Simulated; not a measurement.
# AgB: from a guess to a relaxed structure, part 2 of 3

The task: take a trial cell of AgB to zero force and stress.

DFT PBE, scalar-relativistic, plane waves, PAW.

## Step 3: Rough relaxation on the coarse mesh

Contents of input.yaml:

```yaml
crystal:
  lattice:
    - [2.95049127, 0.0, 0.0]
    - [-1.47524564, 2.55520039, 0.0]
    - [0.0, 0.0, 3.76368115]
  atoms:
    - { symbol: Ag, position: [0.0, 0.0, 0.0] }
    - { symbol: B, position: [0.0, 0.0, 0.5] }
basis:
  ecutwfc: 420
kpoints:
  mp_grid: { grid: [6, 6, 4] }
hamiltonian:
  xc: pbe
scf:
  occupations: { method: gaussian, width: 0.1 }
  lower_state_search: "off"
output:
  forces: true
  stress: true
  eigenvalues: true
relax:
  adjacent_minimum: "off"
  f_tol: 0.04
  max_steps: 70
  cell: { stress_tol: 0.4 }
```

Command:

```sh
$ dft run input.yaml --threads 1 --pin off --max-ram 2048MiB --backend cpu --events-out ev --progress --plain --runs-dir out
```

Output:

```text
Warning: RAYON_NUM_THREADS=1 ignored (pool sized by the plan → 1); use --threads N
Engine: dft, aarch64-unknown-linux-gnu
Pseudopotentials: kind: paw
Pseudopotential: Ag, paw, valence charge 19, recommended cutoff 420 eV (normal), Ag.paw
Pseudopotential: B, paw, valence charge 3, recommended cutoff 420 eV (normal), B.paw
Functional definition: PBE
  parameter kappa = 0.804
  parameter beta = 0.06672455060314922
  exchange = pbe_x(kappa = kappa, mu = beta*pi^2/3)
  correlation = pbe_c(beta = beta)
Crystal: 2 atoms, lattice volume = 28.375 Å³
Basis set: ecut = 420 eV, 541 PW (Γ), exchange–correlation on 40×40×54 points (8 copies of the dense FFT grid, shifted against one another)
Bands: 15, of which v1, the nominal top of the filled ones, is band 11 counted from 1 (10 counted from 0)
Symmetry: 24 space group operations
Space group: P6/mmm (ITA 191), of the structure as read, at distance tolerance 3.1e-5 Å
k-points: 21 of 144
Non-local potential: Ag, projectors of the file, l = 0: 3, l = 1: 2, l = 2: 2, l = 3: 1
Non-local potential: B, projectors of the file, l = 0: 2, l = 1: 2, l = 2: 1
PAW form: soft (Blöchl's): semilocal exchange-correlation on the pseudo side does not see the compensation charge
PAW one-centre angular grid: Ag, 590 points (default); XC on 64 Gauss nodes
PAW one-centre angular grid: B, 110 points (default); XC on 64 Gauss nodes
Initial density: superposition of atomic densities (neutral atoms: chi_scale 0, normalization atom), corrected by the library's trained network
Initial wavefunctions: pseudopotential atomic-orbital guess
Functional: x = pbe(κ = 0.804, μ = 0.2195149727645171), c = pbe(β = 0.06672455060314922)
SCF iter   1: F=—  HF=-7742.510660 eV  |F-HF|=—  |Δ(HF+E_count)|=         —  Δρ=9.53e-3  dr2=2.35e-2  ethr=1.77e-3  ⟨swp⟩=4.9  Hψ=1467  notcnv=0
preconditioner: auto → none  [insulator: Δε(μ)=0.250 eV  Ē_g=11.025 eV  σ=0.100 eV  W_gap=0.56  n_scr=8 (ndim 8)  ℏωp=26.1 eV  f_vac=0.000  D(μ)=0.92/eV (n_scr^D=2)  ε∞_Penn≈6.6]
SCF iter   2: F=—  HF=-7742.507795 eV  |F-HF|=—  |Δ(HF+E_count)|=   2.87e-3  Δρ=3.02e-3  dr2=1.79e-3  ethr=1.07e-4  ⟨swp⟩=2.4  Hψ=609  notcnv=0
SCF iter   3: F=—  HF=-7742.507908 eV  |F-HF|=—  |Δ(HF+E_count)|=   1.14e-4  Δρ=1.12e-3  dr2=2.91e-4  ethr=8.13e-6  ⟨swp⟩=2.0  Hψ=363  notcnv=0
SCF iter   4: F=—  HF=-7742.507956 eV  |F-HF|=—  |Δ(HF+E_count)|=   4.81e-5  Δρ=1.18e-4  dr2=1.57e-6  ethr=1.32e-6  ⟨swp⟩=2.3  Hψ=450  notcnv=0
SCF iter   5: F=—  HF=-7742.507963 eV  |F-HF|=—  |Δ(HF+E_count)|=   6.34e-6  Δρ=1.44e-5  dr2=4.85e-8  ethr=7.12e-9  ⟨swp⟩=2.0  Hψ=449  notcnv=0
SCF iter   6: F=-7742.507963 eV  HF=-7742.507963 eV  |F-HF|=5.00e-10  |Δ(HF+E_count)|=   1.87e-8  Δρ=3.69e-6  dr2=1.67e-9  ethr=2.21e-10  ⟨swp⟩=2.3  Hψ=1088  notcnv=0
SCF 1 converged in 6 iterations: F = -7742.507963 eV  dr2 = 1.67e-9
relax step   1: F+E_penalty+E_count = -7742.50796273 eV  Δ(F+E_penalty+E_count) = +0.000e0 eV  max|allowed force component| = 2.440e-32 eV/Å  Δτ_max = 0.0000 Å  P = +27.134 GPa  Ω = 28.375 Å³  (6 SCF iters, dr2 threshold 1.00e-7 eV, accepted)
Crystal: 2 atoms, lattice volume = 29.529 Å³
Basis set: ecut = 420 eV, 577 PW (Γ), exchange–correlation on 40×40×54 points (8 copies of the dense FFT grid, shifted against one another)
Initial density: handed on by an earlier stage of this run
Initial wavefunctions: those handed on with the density
iter 1 solved again at ethr=5.54e-4 eV; its pass at ethr=3.10e-3 eV (dr2=1.22e-1 eV) is discarded
SCF iter   1: F=—  HF=-7743.085548 eV  |F-HF|=—  |Δ(HF+E_count)|=         —  Δρ=1.63e-2  dr2=1.23e-1  ethr=5.54e-4  ⟨swp⟩=1.0  Hψ=1914  notcnv=0
preconditioner: auto → none  [metal: Δε(μ)=0.026 eV  Ē_g=10.795 eV  σ=0.100 eV  W_gap=0.14  n_scr=8 (ndim 8)  ℏωp=25.6 eV  f_vac=0.000  D(μ)=0.69/eV (n_scr^D=2)]
SCF iter   2: F=—  HF=-7743.056315 eV  |F-HF|=—  |Δ(HF+E_count)|=   2.92e-2  Δρ=4.82e-3  dr2=9.83e-3  ethr=5.54e-4  ⟨swp⟩=2.2  Hψ=468  notcnv=0
SCF iter   3: F=—  HF=-7743.053488 eV  |F-HF|=—  |Δ(HF+E_count)|=   2.83e-3  Δρ=1.19e-3  dr2=3.79e-4  ethr=4.47e-5  ⟨swp⟩=1.1  Hψ=478  notcnv=0
SCF iter   4: F=—  HF=-7743.053454 eV  |F-HF|=—  |Δ(HF+E_count)|=   3.42e-5  Δρ=3.50e-4  dr2=1.34e-5  ethr=1.72e-6  ⟨swp⟩=2.5  Hψ=456  notcnv=0
SCF iter   5: F=—  HF=-7743.053447 eV  |F-HF|=—  |Δ(HF+E_count)|=   6.95e-6  Δρ=3.26e-5  dr2=1.88e-7  ethr=6.10e-8  ⟨swp⟩=2.2  Hψ=491  notcnv=0
SCF iter   6: F=-7743.053447 eV  HF=-7743.053447 eV  |F-HF|=6.87e-9  |Δ(HF+E_count)|=   1.55e-7  Δρ=5.02e-6  dr2=9.91e-9  ethr=8.53e-10  ⟨swp⟩=2.3  Hψ=1133  notcnv=0
SCF 2 converged in 6 iterations: F = -7743.053447 eV  dr2 = 9.91e-9
relax step   2: F+E_penalty+E_count = -7743.05344687 eV  Δ(F+E_penalty+E_count) = -5.455e-1 eV  max|allowed force component| = 4.109e-33 eV/Å  Δτ_max = 0.0000 Å  P = +12.229 GPa  Ω = 29.529 Å³  energy of the carried Pulay correction = -1.087e-3 eV  (6 SCF iters, dr2 threshold 2.00e-7 eV, accepted)
Crystal: 2 atoms, lattice volume = 28.567 Å³
iter 1 solved again at ethr=1.42e-4 eV; its pass at ethr=3.10e-3 eV (dr2=3.13e-2 eV) is discarded
SCF iter   1: F=—  HF=-7743.315911 eV  |F-HF|=—  |Δ(HF+E_count)|=         —  Δρ=1.10e-2  dr2=3.15e-2  ethr=1.42e-4  ⟨swp⟩=1.0  Hψ=1921  notcnv=0
preconditioner: auto → none  [metal: Δε(μ)=0.110 eV  Ē_g=10.561 eV  σ=0.100 eV  W_gap=0.45  n_scr=8 (ndim 8)  ℏωp=26.0 eV  f_vac=0.000  D(μ)=0.83/eV (n_scr^D=2)]
SCF iter   2: F=—  HF=-7743.309869 eV  |F-HF|=—  |Δ(HF+E_count)|=   6.04e-3  Δρ=3.70e-3  dr2=2.39e-3  ethr=1.42e-4  ⟨swp⟩=1.1  Hψ=318  notcnv=0
SCF iter   3: F=—  HF=-7743.309411 eV  |F-HF|=—  |Δ(HF+E_count)|=   4.57e-4  Δρ=8.13e-4  dr2=1.06e-4  ethr=1.09e-5  ⟨swp⟩=1.7  Hψ=336  notcnv=0
SCF iter   4: F=—  HF=-7743.309409 eV  |F-HF|=—  |Δ(HF+E_count)|=   2.41e-6  Δρ=1.70e-4  dr2=2.61e-6  ethr=4.83e-7  ⟨swp⟩=2.4  Hψ=471  notcnv=0
iter 5 did not close the SCF: its close was put off for the readings that it lacked (scf_convergence_deferred on its scf_iter line)
SCF iter   5: F=-7743.309411 eV  HF=-7743.309410 eV  |F-HF|=1.47e-7  |Δ(HF+E_count)|=   1.34e-6  Δρ=4.29e-5  dr2=1.73e-7  ethr=1.19e-8  ⟨swp⟩=2.0  Hψ=503  notcnv=0
SCF iter   6: F=-7743.309411 eV  HF=-7743.309411 eV  |F-HF|=3.30e-9  |Δ(HF+E_count)|=   2.01e-7  Δρ=4.12e-6  dr2=1.82e-9  ethr=7.87e-10  ⟨swp⟩=2.0  Hψ=1088  notcnv=0
SCF 3 converged in 6 iterations: F = -7743.309411 eV  dr2 = 1.82e-9
relax step   3: F+E_penalty+E_count = -7743.30941059 eV  Δ(F+E_penalty+E_count) = -2.560e-1 eV  max|allowed force component| = 3.297e-29 eV/Å  Δτ_max = 0.0000 Å  P = +6.980 GPa  Ω = 28.567 Å³  energy of the carried Pulay correction = -9.204e-4 eV  (6 SCF iters, dr2 threshold 2.00e-7 eV, accepted)
Crystal: 2 atoms, lattice volume = 30.483 Å³
Basis set: ecut = 420 eV, 591 PW (Γ), exchange–correlation on 40×40×54 points (8 copies of the dense FFT grid, shifted against one another)
iter 1 solved again at ethr=6.86e-4 eV; its pass at ethr=3.10e-3 eV (dr2=1.51e-1 eV) is discarded
SCF iter   1: F=—  HF=-7743.382869 eV  |F-HF|=—  |Δ(HF+E_count)|=         —  Δρ=1.68e-2  dr2=1.53e-1  ethr=6.86e-4  ⟨swp⟩=1.0  Hψ=1901  notcnv=0
preconditioner: auto → none  [insulator: Δε(μ)=0.339 eV  Ē_g=10.128 eV  σ=0.100 eV  W_gap=0.58  n_scr=8 (ndim 8)  ℏωp=25.2 eV  f_vac=0.000  D(μ)=0.88/eV (n_scr^D=2)  ε∞_Penn≈7.2]
SCF iter   2: F=—  HF=-7743.349820 eV  |F-HF|=—  |Δ(HF+E_count)|=   3.30e-2  Δρ=3.88e-3  dr2=3.27e-3  ethr=6.86e-4  ⟨swp⟩=2.2  Hψ=450  notcnv=0
SCF iter   3: F=—  HF=-7743.349156 eV  |F-HF|=—  |Δ(HF+E_count)|=   6.65e-4  Δρ=1.34e-3  dr2=3.23e-4  ethr=1.49e-5  ⟨swp⟩=1.0  Hψ=483  notcnv=0
SCF iter   4: F=—  HF=-7743.349117 eV  |F-HF|=—  |Δ(HF+E_count)|=   3.84e-5  Δρ=2.91e-4  dr2=1.75e-5  ethr=1.47e-6  ⟨swp⟩=2.1  Hψ=466  notcnv=0
SCF iter   5: F=—  HF=-7743.349115 eV  |F-HF|=—  |Δ(HF+E_count)|=   1.73e-6  Δρ=5.63e-5  dr2=4.32e-7  ethr=7.96e-8  ⟨swp⟩=2.3  Hψ=525  notcnv=0
SCF iter   6: F=-7743.349116 eV  HF=-7743.349116 eV  |F-HF|=7.71e-8  |Δ(HF+E_count)|=   2.84e-7  Δρ=1.34e-5  dr2=9.37e-8  ethr=9.09e-10  ⟨swp⟩=5.0  Hψ=1356  notcnv=0
SCF 4 converged in 6 iterations: F = -7743.349116 eV  dr2 = 9.37e-8
relax step   4: F+E_penalty+E_count = -7743.34911559 eV  Δ(F+E_penalty+E_count) = -3.971e-2 eV  max|allowed force component| = 1.109e-29 eV/Å  Δτ_max = 0.0000 Å  P = -2.840 GPa  Ω = 30.483 Å³  energy of the carried Pulay correction = -2.468e-3 eV  (6 SCF iters, dr2 threshold 2.00e-7 eV, accepted)
Crystal: 2 atoms, lattice volume = 29.719 Å³
Basis set: ecut = 420 eV, 579 PW (Γ), exchange–correlation on 40×40×54 points (8 copies of the dense FFT grid, shifted against one another)
iter 1 solved again at ethr=7.00e-5 eV; its pass at ethr=3.10e-3 eV (dr2=1.54e-2 eV) is discarded
SCF iter   1: F=—  HF=-7743.360929 eV  |F-HF|=—  |Δ(HF+E_count)|=         —  Δρ=5.27e-3  dr2=1.47e-2  ethr=7.00e-5  ⟨swp⟩=1.0  Hψ=1814  notcnv=0
preconditioner: auto → none  [insulator: Δε(μ)=0.263 eV  Ē_g=10.064 eV  σ=0.100 eV  W_gap=0.68  n_scr=8 (ndim 8)  ℏωp=25.5 eV  f_vac=0.000  D(μ)=0.92/eV (n_scr^D=2)  ε∞_Penn≈7.4]
SCF iter   2: F=—  HF=-7743.357913 eV  |F-HF|=—  |Δ(HF+E_count)|=   3.02e-3  Δρ=1.28e-3  dr2=6.80e-4  ethr=6.70e-5  ⟨swp⟩=1.3  Hψ=333  notcnv=0
SCF iter   3: F=—  HF=-7743.357757 eV  |F-HF|=—  |Δ(HF+E_count)|=   1.56e-4  Δρ=3.48e-4  dr2=2.82e-5  ethr=3.09e-6  ⟨swp⟩=1.4  Hψ=341  notcnv=0
SCF iter   4: F=—  HF=-7743.357762 eV  |F-HF|=—  |Δ(HF+E_count)|=   5.15e-6  Δρ=1.09e-4  dr2=1.53e-6  ethr=1.28e-7  ⟨swp⟩=2.5  Hψ=439  notcnv=0
iter 5 did not close the SCF: its close was put off for the readings that it lacked (scf_convergence_deferred on its scf_iter line)
SCF iter   5: F=-7743.357762 eV  HF=-7743.357762 eV  |F-HF|=6.95e-10  |Δ(HF+E_count)|=   9.20e-8  Δρ=1.49e-5  dr2=3.94e-8  ethr=6.94e-9  ⟨swp⟩=2.0  Hψ=542  notcnv=0
SCF iter   6: F=-7743.357762 eV  HF=-7743.357762 eV  |F-HF|=1.08e-8  |Δ(HF+E_count)|=   2.17e-8  Δρ=4.45e-6  dr2=1.30e-8  ethr=1.79e-10  ⟨swp⟩=2.0  Hψ=985  notcnv=0
SCF 5 converged in 6 iterations: F = -7743.357762 eV  dr2 = 1.30e-8
relax step   5: F+E_penalty+E_count = -7743.35776164 eV  Δ(F+E_penalty+E_count) = -8.646e-3 eV  max|allowed force component| = 8.217e-33 eV/Å  Δτ_max = 0.0000 Å  P = -0.034 GPa  Ω = 29.719 Å³  energy of the carried Pulay correction = -1.915e-3 eV  (6 SCF iters, dr2 threshold 2.00e-7 eV, accepted)
Basis set: ecut = 420 eV, 579 PW (Γ), exchange–correlation on 40×40×60 points (8 copies of the dense FFT grid, shifted against one another)
Initial wavefunctions: pseudopotential atomic-orbital guess (no wavefunctions were taken with the density)
iter 1 solved again at ethr=5.85e-8 eV; its pass at ethr=3.10e-3 eV (dr2=1.29e-5 eV) is discarded
SCF iter   1: F=—  HF=-7743.363132 eV  |F-HF|=—  |Δ(HF+E_count)|=         —  Δρ=6.39e-4  dr2=9.67e-6  ethr=5.85e-8  ⟨swp⟩=3.0  Hψ=2274  notcnv=0
preconditioner: auto → none  [insulator: Δε(μ)=0.336 eV  Ē_g=10.126 eV  σ=0.100 eV  W_gap=0.74  n_scr=8 (ndim 8)  ℏωp=25.5 eV  f_vac=0.000  D(μ)=1.08/eV (n_scr^D=8)  ε∞_Penn≈7.3]
SCF iter   2: F=—  HF=-7743.363262 eV  |F-HF|=—  |Δ(HF+E_count)|=   1.30e-4  Δρ=3.20e-4  dr2=2.28e-6  ethr=4.39e-8  ⟨swp⟩=2.1  Hψ=408  notcnv=0
SCF iter   3: F=—  HF=-7743.363302 eV  |F-HF|=—  |Δ(HF+E_count)|=   4.07e-5  Δρ=3.59e-5  dr2=1.79e-7  ethr=1.04e-8  ⟨swp⟩=2.0  Hψ=452  notcnv=0
SCF iter   4: F=—  HF=-7743.363302 eV  |F-HF|=—  |Δ(HF+E_count)|=   1.25e-7  Δρ=5.12e-6  dr2=1.74e-9  ethr=8.15e-10  ⟨swp⟩=2.3  Hψ=519  notcnv=0
iter 5 did not close the SCF: its close was put off for the readings that it lacked (scf_convergence_deferred on its scf_iter line)
SCF iter   5: F=-7743.363302 eV  HF=-7743.363302 eV  |F-HF|=5.46e-11  |Δ(HF+E_count)|=   4.38e-9  Δρ=8.04e-7  dr2=6.74e-11  ethr=7.92e-12  ⟨swp⟩=2.1  Hψ=501  notcnv=0
SCF iter   6: F=-7743.363302 eV  HF=-7743.363302 eV  |F-HF|=9.09e-13  |Δ(HF+E_count)|=  7.64e-11  Δρ=9.24e-8  dr2=7.24e-13  ethr=1.00e-12  ⟨swp⟩=2.0  Hψ=895  notcnv=0
SCF 6 converged in 6 iterations: F = -7743.363302 eV  dr2 = 7.24e-13
relax step   6: F+E_penalty+E_count = -7743.36330246 eV  Δ(F+E_penalty+E_count) = -5.541e-3 eV  max|allowed force component| = 8.217e-33 eV/Å  Δτ_max = 0.0000 Å  P = +0.173 GPa  Ω = 29.719 Å³  stress off target by 5.69e-1 GPa  SCF on the basis re-selected at this cell (its energy is not comparable with the rows above)  (6 SCF iters)
basis re-selected at this cell: Δ(F+E_penalty+E_count) = -5.541e-3 eV, ΔP = +0.207 GPa vs the last step (what re-selecting the basis moved, of the pressure what is left beyond the Pulay correction that the steps carried, after the strain that the cell walked since its last selection, with what the two solves' SCF thresholds leave and, on support functions, any second-order correction that the steps lacked; it is no measure of the basis error at this ecutwfc). The dense FFT grid was sized anew with the basis: this SCF ran on 20×20×30 points, the steps before it on 20×20×27, so part of this shift can come from that change (see relax.cell in the input reference). This SCF's stress stands 5.69e-1 GPa from its target on what of the cell is left free (relax.cell.stress_tol is 4.00e-1 GPa) and its largest allowed force component is 8.22e-33 eV/Å (relax.f_tol is 4.00e-2 eV/Å): not within both, so this SCF does not close the relaxation
Crystal: 2 atoms, lattice volume = 29.730 Å³
iter 1 solved again at ethr=1.96e-7 eV; its pass at ethr=3.10e-3 eV (dr2=4.32e-5 eV) is discarded
SCF iter   1: F=—  HF=-7743.363378 eV  |F-HF|=—  |Δ(HF+E_count)|=         —  Δρ=3.64e-4  dr2=5.00e-5  ethr=1.96e-7  ⟨swp⟩=2.0  Hψ=1760  notcnv=0
preconditioner: auto → none  [insulator: Δε(μ)=0.329 eV  Ē_g=10.121 eV  σ=0.100 eV  W_gap=0.74  n_scr=8 (ndim 8)  ℏωp=25.5 eV  f_vac=0.000  D(μ)=1.08/eV (n_scr^D=8)  ε∞_Penn≈7.3]
SCF iter   2: F=—  HF=-7743.363367 eV  |F-HF|=—  |Δ(HF+E_count)|=   1.09e-5  Δρ=1.06e-4  dr2=2.81e-6  ethr=1.96e-7  ⟨swp⟩=1.9  Hψ=399  notcnv=0
SCF iter   3: F=—  HF=-7743.363366 eV  |F-HF|=—  |Δ(HF+E_count)|=   6.73e-7  Δρ=3.21e-5  dr2=2.53e-7  ethr=1.28e-8  ⟨swp⟩=1.7  Hψ=397  notcnv=0
iter 4 did not close the SCF: its close was put off for the readings that it lacked (scf_convergence_deferred on its scf_iter line)
SCF iter   4: F=-7743.363366 eV  HF=-7743.363366 eV  |F-HF|=4.69e-10  |Δ(HF+E_count)|=   3.51e-8  Δρ=7.10e-6  dr2=5.76e-9  ethr=1.15e-9  ⟨swp⟩=2.5  Hψ=467  notcnv=0
iter 5 did not close the SCF: its close was put off for the readings that it lacked (scf_convergence_deferred on its scf_iter line)
SCF iter   5: F=-7743.363366 eV  HF=-7743.363366 eV  |F-HF|=2.74e-10  |Δ(HF+E_count)|=   1.40e-9  Δρ=1.55e-6  dr2=1.99e-10  ethr=2.62e-11  ⟨swp⟩=2.1  Hψ=510  notcnv=0
SCF iter   6: F=-7743.363366 eV  HF=-7743.363366 eV  |F-HF|=1.82e-12  |Δ(HF+E_count)|=  3.05e-10  Δρ=1.86e-7  dr2=6.62e-12  ethr=1.00e-12  ⟨swp⟩=1.0  Hψ=850  notcnv=0
SCF 7 converged in 6 iterations: F = -7743.363366 eV  dr2 = 6.62e-12
relax step   7: F+E_penalty+E_count = -7743.36336602 eV  Δ(F+E_penalty+E_count) = -6.356e-5 eV  max|allowed force component| = 2.054e-33 eV/Å  Δτ_max = 0.0000 Å  P = +0.014 GPa  Ω = 29.730 Å³  energy of the carried Pulay correction = -1.431e-5 eV  (6 SCF iters, dr2 threshold 2.00e-7 eV, accepted)
iter 1 solved again at ethr=2.19e-8 eV; its pass at ethr=3.10e-3 eV (dr2=4.83e-6 eV) is discarded
SCF iter   1: F=—  HF=-7743.363378 eV  |F-HF|=—  |Δ(HF+E_count)|=         —  Δρ=1.16e-6  dr2=6.18e-11  ethr=2.19e-8  ⟨swp⟩=3.1  Hψ=2306  notcnv=0
eigensolver tolerance schedule: the retry pair's looser diagonalisation over-reported the residual by 78155.14 of it (diagonalisation noise at 1.24 of the residual, at the tolerance the schedule requests for it); recorded, not acted on — ethr = c·dr2/N_el stays at c = 1.0e-1
preconditioner: auto → none  [insulator: Δε(μ)=0.326 eV  Ē_g=10.118 eV  σ=0.100 eV  W_gap=0.74  n_scr=8 (ndim 8)  ℏωp=25.5 eV  f_vac=0.000  D(μ)=1.07/eV (n_scr^D=2)  ε∞_Penn≈7.3]
SCF iter   2: F=—  HF=-7743.363372 eV  |F-HF|=—  |Δ(HF+E_count)|=   6.01e-6  Δρ=6.32e-7  dr2=1.95e-11  ethr=1.00e-12  ⟨swp⟩=2.9  Hψ=607  notcnv=0
iter 3 did not close the SCF: its close was put off for the readings that it lacked (scf_convergence_deferred on its scf_iter line)
SCF iter   3: F=-7743.363372 eV  HF=-7743.363372 eV  |F-HF|=1.27e-11  |Δ(HF+E_count)|=  4.37e-11  Δρ=2.63e-7  dr2=3.18e-12  ethr=1.00e-12  ⟨swp⟩=1.0  Hψ=315  notcnv=0
iter 4 did not close the SCF: its close was put off for the readings that it lacked (scf_convergence_deferred on its scf_iter line)
SCF iter   4: F=-7743.363372 eV  HF=-7743.363372 eV  |F-HF|=9.09e-13  |Δ(HF+E_count)|=  1.27e-11  Δρ=1.05e-7  dr2=6.77e-13  ethr=1.00e-12  ⟨swp⟩=1.0  Hψ=315  notcnv=0
iter 5 did not close the SCF: its close was put off for the readings that it lacked (scf_convergence_deferred on its scf_iter line)
SCF iter   5: F=-7743.363372 eV  HF=-7743.363372 eV  |F-HF|=2.73e-12  |Δ(HF+E_count)|=  5.46e-12  Δρ=2.75e-8  dr2=5.63e-14  ethr=1.00e-12  ⟨swp⟩=1.0  Hψ=315  notcnv=0
iter 6 did not close the SCF: its close was put off for the readings that it lacked (scf_convergence_deferred on its scf_iter line)
SCF iter   6: F=-7743.363372 eV  HF=-7743.363372 eV  |F-HF|=2.73e-12  |Δ(HF+E_count)|=  1.82e-12  Δρ=1.51e-8  dr2=2.34e-14  ethr=1.00e-12  ⟨swp⟩=1.0  Hψ=315  notcnv=0
SCF iter   7: F=-7743.363372 eV  HF=-7743.363372 eV  |F-HF|=3.64e-12  |Δ(HF+E_count)|=  1.82e-12  Δρ=7.58e-9  dr2=5.70e-15  ethr=1.00e-12  ⟨swp⟩=1.0  Hψ=714  notcnv=0
SCF 8 converged in 7 iterations: F = -7743.363372 eV  dr2 = 5.70e-15
relax step   8: F+E_penalty+E_count = -7743.36337176 eV  Δ(F+E_penalty+E_count) = -5.733e-6 eV  max|allowed force component| = 8.217e-33 eV/Å  Δτ_max = 0.0000 Å  P = +0.014 GPa  Ω = 29.730 Å³  stress off target by 2.17e-2 GPa  SCF on the basis re-selected at this cell (its energy is not comparable with the rows above)  (7 SCF iters)
basis re-selected at this cell: Δ(F+E_penalty+E_count) = -5.733e-6 eV, ΔP = -0.000 GPa vs the last step (what re-selecting the basis moved, of the pressure what is left beyond the Pulay correction that the steps carried, after the strain that the cell walked since its last selection, with what the two solves' SCF thresholds leave and, on support functions, any second-order correction that the steps lacked; it is no measure of the basis error at this ecutwfc). This SCF's stress stands 2.17e-2 GPa from its target on what of the cell is left free (relax.cell.stress_tol is 4.00e-1 GPa) and its largest allowed force component is 8.22e-33 eV/Å (relax.f_tol is 4.00e-2 eV/Å): within both
SCF converged after 7 iterations
Free energy (F): -7743.363372 eV
Harris-Foulkes:  -7743.363372 eV  (|F-HF|=3.64e-12)
Internal energy: -7743.358021 eV  (E = F + TS)
E sigma→0 (E₀):  -7743.360697 eV
Entropy (-TS):   -0.005350 eV (-2.675 meV/atom)
Fermi energy:    11.847019 eV
--- Per-component energies (eV) ---
  E_band       = -330.709914
  E_kinetic    = 563.612226
  E_local      = -3118.109122  (includes V_loc(G=0)·N_el)
  E_nonlocal   = 92.652846
  E_hartree    = 1405.515295
  E_xc         = -214.139285
  E_vxc        = -269.335934  (∫ρ·V_xc dr)
  E_paw        = -3978.259917  (= ΣΔE_a)
  E_vpaw       = -410.560829  (= ΣTr[D̂ρ^β])
  E_aug_tail   = 0.000310  (compensation charges beyond the density's cutoff)
  E_ewald      = -2494.630375
  E_smearing   = -0.005350  (= −TS)
  E_closure    = -0.000000  (closes the sum)
  Σ components = -7743.363372   (vs F -7743.363372, Δ=0.00e0)
--- Forces (eV/Å), atoms counted from 1 ---
  atom   1  Ag     0.00000000     0.00000000     0.00000000
  atom   2  B      0.00000000     0.00000000     0.00000000
  max |Σ_I F_I| component: 1.64e-32 eV/Å
--- Stress (GPa, compression-positive) ---
        0.010239      -0.000000      -0.000000
       -0.000000       0.010239       0.000000
       -0.000000       0.000000       0.021688
  P = ⅓ Tr σ = 0.0141 GPa (0.141 kbar)
--- Band table (eV; the first three rows and the last of 21) ---
  k-point 0: bands = ["-80.9252", "-44.5541", "-44.2135", "-44.2135", "1.8364", "5.0365", "6.7025", "6.7025", "7.5839", "7.5839", "9.4848", "13.4483", "17.5478", "17.5478", "24.0854"]
  k-point 1: bands = ["-80.9252", "-44.5539", "-44.2135", "-44.2135", "2.3626", "5.0264", "6.7052", "6.7052", "7.1581", "7.5281", "7.5281", "16.6292", "17.8602", "17.8602", "23.6844"]
  k-point 2: bands = ["-80.9252", "-44.5537", "-44.2134", "-44.2134", "3.3699", "4.9623", "5.2124", "6.7078", "6.7078", "7.4739", "7.4739", "18.1949", "18.1949", "20.7687", "21.6658"]
  k-point 20: bands = ["-80.9086", "-44.5336", "-44.3206", "-44.3206", "5.7222", "6.0066", "6.0066", "6.7982", "6.7982", "8.4980", "12.5323", "12.5323", "13.8322", "16.8244", "16.8244"]
--- Relaxed structure (6 steps of the walk, 6 accepted, 2 SCFs on fresh bases) ---
  F+E_penalty+E_count = -7743.36337176 eV   max|allowed force component| = 8.217e-33 eV/Å   (the final SCF, on the basis selected at the relaxed cell)
  cell:  # Å, volume = 29.7304 Å³
    - [2.832722870374522, 2.771527089573088e-9, 0.0]
    - [-1.416361437587474, 2.4532099662397457, 0.0]
    - [0.0, 0.0, 4.278201898955241]
  atoms:
    - { symbol: Ag, position: [9.112721343863258e-38, 1.2267732847099326e-38, 0.0] }
    - { symbol: B, position: [-9.112721343863258e-38, -1.2267732847099323e-38, 0.5] }
```

Run time: 7.1 s. Hardware: 1 thread of Arm Neoverse V1, shared host; peak memory 0.28 GiB.

The steps of the relaxation:

| step | energy from step 1 (eV/cell) | largest force component (eV/Å) | pressure (GPa) | volume (Å³) |
| --- | --- | --- | --- | --- |
| 1 | 0.0000 | 0.0000 | 27.13 | 28.37 |
| 2 | -0.5455 | 0.0000 | 12.23 | 29.53 |
| 3 | -0.8014 | 0.0000 | 6.98 | 28.57 |
| 4 | -0.8412 | 0.0000 | -2.84 | 30.48 |
| 5 | -0.8498 | 0.0000 | -0.03 | 29.72 |
| 6 | -0.8553 | 0.0000 | 0.17 | 29.72 |
| 7 | -0.8554 | 0.0000 | 0.01 | 29.73 |
| 8 | -0.8554 | 0.0000 | 0.01 | 29.73 |

Step 1 is the start. Steps 6, 8 each repeat the geometry before them on a plane-wave basis chosen anew, so the energy can jump there without any move.

|  | before | after | change |
| --- | --- | --- | --- |
| a (Å) | 2.950 | 2.833 | -4.0 % |
| b (Å) | 2.950 | 2.833 | -4.0 % |
| c (Å) | 3.764 | 4.278 | +13.7 % |
| volume (Å³/atom) | 14.19 | 14.87 | +4.8 % |
| shortest distance (Å) | 1.882 | 2.139 | +13.7 % |
| space group (0.01 Å) | P6/mmm | P6/mmm | same |

The run keeps the 24 symmetry operations of the start, so it could not have lowered the symmetry.

(Continued in part 3 of 3.)
